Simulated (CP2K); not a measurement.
# PM3 run of BiH2F (SMILES [H][Bi]([H])[F])

Aim: the energy difference between two shapes of BiH2F at PM3, from 2 runs. 

Program for the calculation: CP2K 2026.2.

## (1) The structure to begin with

BiH2F: 4 atoms, total charge 0, spin state singlet. SMILES: `[H][Bi]([H])[F]`. Geometry: a GFN2-xTB relaxation, a rough one for these elements and not checked as a minimum.

Bond lengths: Bi1–F4 2.086 Å, Bi1–H2 1.769 Å, Bi1–H3 1.768 Å. Angles: H2–Bi1–F4 90.5°, H3–Bi1–F4 90.5°, H2–Bi1–H3 87.9°.

## (2) The energy at PM3

qs.inp

```
&GLOBAL
    PROJECT_NAME qs
    RUN_TYPE ENERGY
    PRINT_LEVEL MEDIUM
&END GLOBAL

&FORCE_EVAL
    METHOD Quickstep
    &DFT
        &QS
            METHOD PM3
            EPS_DEFAULT 1.0E-10
            &SE
                &COULOMB
                    CUTOFF [angstrom] 50
                    RC_RANGE [angstrom] 0
                &END COULOMB
                &EXCHANGE
                    CUTOFF [angstrom] 50
                    RC_RANGE [angstrom] 0
                &END EXCHANGE
            &END SE
        &END QS
        &POISSON
            PERIODIC NONE
            POISSON_SOLVER ANALYTIC
        &END POISSON
        &SCF
            SCF_GUESS ATOMIC
            EPS_SCF 1.0E-07
            MAX_SCF 100
            &DIAGONALIZATION
                ALGORITHM STANDARD
            &END DIAGONALIZATION
            &MIXING
                METHOD DIRECT_P_MIXING
                ALPHA 0.4
            &END MIXING
        &END SCF
        &PRINT
            &MOMENTS
                PERIODIC F
                REFERENCE COM
                MAX_MOMENT 1
            &END MOMENTS
            &MO ON
                ENERGIES T
                OCCUPATION_NUMBERS T
                NDIGITS 6
                &EACH
                    QS_SCF 0
                &END EACH
                ADD_LAST NUMERIC
            &END MO
            &HIRSHFELD OFF
            &END HIRSHFELD
        &END PRINT
    &END DFT
    &SUBSYS
        &CELL
            ABC 14.3 14.7 13.2
            PERIODIC NONE
        &END CELL
        &COORD
            Bi     0.030400     0.066290     0.814470
            H      1.463220     0.046060    -0.222010
            H     -0.640490     1.312350    -0.245560
            F     -0.853130    -1.424700    -0.346900
        &END COORD
        &TOPOLOGY
            &CENTER_COORDINATES
            &END CENTER_COORDINATES
        &END TOPOLOGY
    &END SUBSYS
&END FORCE_EVAL
```

Run with:

```sh
$ OMP_NUM_THREADS=1 cp2k.psmp -i qs.inp -o qs.out
```

Output:

```text
CP2K| version string:                                       CP2K version 2026.2
[...]
 GLOBAL| Method name                                                        CP2K
[...]
 GLOBAL| Run type                                                         ENERGY
[...]
                             - Atoms:                                          4
[...]
                             - Spherical basis functions:                     10
[...]
 Number of electrons:                                                         14
[...]
     1 P_Mix/Diag. 0.40E+00    0.0     0.94809201       -19.8397329007 -1.98E+01
[...]
    16 DIIS/Diag.  0.49E-07    0.0     0.00000005       -21.3544286213 -7.11E-14
  *** SCF run converged in    16 steps ***
  Core-core repulsion energy [eV]:                            303.42584501486158
  Core Hamiltonian energy [eV]:                              -994.75578946679900
  Two-electron integral energy [eV]:                          220.49278040219011
  Electronic energy [eV]:                                    -884.50939926570402
  Total energy [eV]:                                         -581.08355425084233
  Atomic reference energy [eV]:                               580.45170407458966
  Heat of formation [kcal/mol]:                               -14.57081236651141
[...]
 SE_DIPOLE| Moment [Debye]         -1.58264034      -2.70039746      -3.65770118
 SE_DIPOLE| Derivative [a.u.]       0.00000000       0.00000000       0.00000000
 ENERGY| Total FORCE_EVAL ( QS ) energy [hartree]            -21.354428621271182
[...]
```

Wall time 0.93 s (1 thread of Intel Xeon 6975P-C (Granite Rapids), shared host); peak memory 0.18 GiB.

## (3) The distorted shape

calc.inp

```
&FORCE_EVAL
  METHOD Quickstep
  &DFT
    &QS
      METHOD PM3
      EPS_DEFAULT 1.0E-10
      &SE
        &COULOMB
          CUTOFF [angstrom] 50
          RC_RANGE [angstrom] 0
        &END COULOMB
        &EXCHANGE
          CUTOFF [angstrom] 50
          RC_RANGE [angstrom] 0
        &END EXCHANGE
      &END SE
    &END QS
    &POISSON
      PERIODIC NONE
      POISSON_SOLVER ANALYTIC
    &END POISSON
    &SCF
      SCF_GUESS ATOMIC
      EPS_SCF 1.0E-07
      MAX_SCF 100
      &DIAGONALIZATION
        ALGORITHM STANDARD
      &END DIAGONALIZATION
      &MIXING
        METHOD DIRECT_P_MIXING
        ALPHA 0.4
      &END MIXING
    &END SCF
    &PRINT
      &MOMENTS
        PERIODIC F
        REFERENCE COM
        MAX_MOMENT 1
      &END MOMENTS
      &MO ON
        ENERGIES T
        OCCUPATION_NUMBERS T
        NDIGITS 6
        &EACH
          QS_SCF 0
        &END EACH
        ADD_LAST NUMERIC
      &END MO
      &HIRSHFELD OFF
      &END HIRSHFELD
    &END PRINT
  &END DFT
  &SUBSYS
    &CELL
      ABC 14.4 14.7 13.2
      PERIODIC NONE
    &END CELL
    &COORD
      Bi     0.064560     0.064616     0.827215
      H      1.452336     0.054151    -0.216548
      H     -0.657273     1.321672    -0.267113
      F     -0.898515    -1.407440    -0.362202
    &END COORD
    &TOPOLOGY
      &CENTER_COORDINATES
      &END CENTER_COORDINATES
    &END TOPOLOGY
  &END SUBSYS
&END FORCE_EVAL
&GLOBAL
  PROJECT calc
  RUN_TYPE ENERGY
  PRINT_LEVEL MEDIUM
&END GLOBAL
```

Run with:

```sh
$ OMP_NUM_THREADS=1 cp2k.psmp -i calc.inp -o calc.out
```

Output:

```text
CP2K| version string:                                       CP2K version 2026.2
[...]
 GLOBAL| Method name                                                        CP2K
[...]
 GLOBAL| Run type                                                         ENERGY
[...]
                             - Atoms:                                          4
[...]
                             - Spherical basis functions:                     10
[...]
 Number of electrons:                                                         14
[...]
     1 P_Mix/Diag. 0.40E+00    0.0     0.94863896       -19.8477582854 -1.98E+01
[...]
    16 DIIS/Diag.  0.56E-07    0.0     0.00000006       -21.3502994480 -2.34E-13
  *** SCF run converged in    16 steps ***
  Core-core repulsion energy [eV]:                            301.40659920182458
  Core Hamiltonian energy [eV]:                              -994.91775610908462
  Two-electron integral energy [eV]:                          225.07992634834409
  Electronic energy [eV]:                                    -882.37779293491258
  Total energy [eV]:                                         -580.97119373308806
  Atomic reference energy [eV]:                               580.45170407458966
  Heat of formation [kcal/mol]:                               -11.97971706712955
[...]
 SE_DIPOLE| Moment [Debye]         -1.77396220      -2.73758136      -3.73791966
 SE_DIPOLE| Derivative [a.u.]       0.00000000       0.00000000       0.00000000
 ENERGY| Total FORCE_EVAL ( QS ) energy [hartree]            -21.350299448041824
[...]
```

Wall time 0.93 s (1 thread of Intel Xeon 6975P-C (Granite Rapids), shared host); peak memory 0.18 GiB.

## (4) Outcome

Level: PM3.

| quantity | value |
| --- | --- |
| first shape: total energy | -21.35443 Eh |
| first shape: dipole moment | 4.81 D |
| first shape: HOMO energy | -10.65 eV |
| first shape: heat of formation | -14.6 kcal/mol |
| distorted shape: total energy | -21.35030 Eh |
| distorted shape: dipole moment | 4.96 D |
| distorted shape: HOMO energy | -10.69 eV |
| distorted shape: heat of formation | -12.0 kcal/mol |
| energy change with the atoms displaced | 0.112 eV |

**Reading.** With the atoms displaced the energy rises by 0.11 eV (10.8 kJ/mol). The first shape isn't relaxed at this level, so the change isn't measured from a minimum.
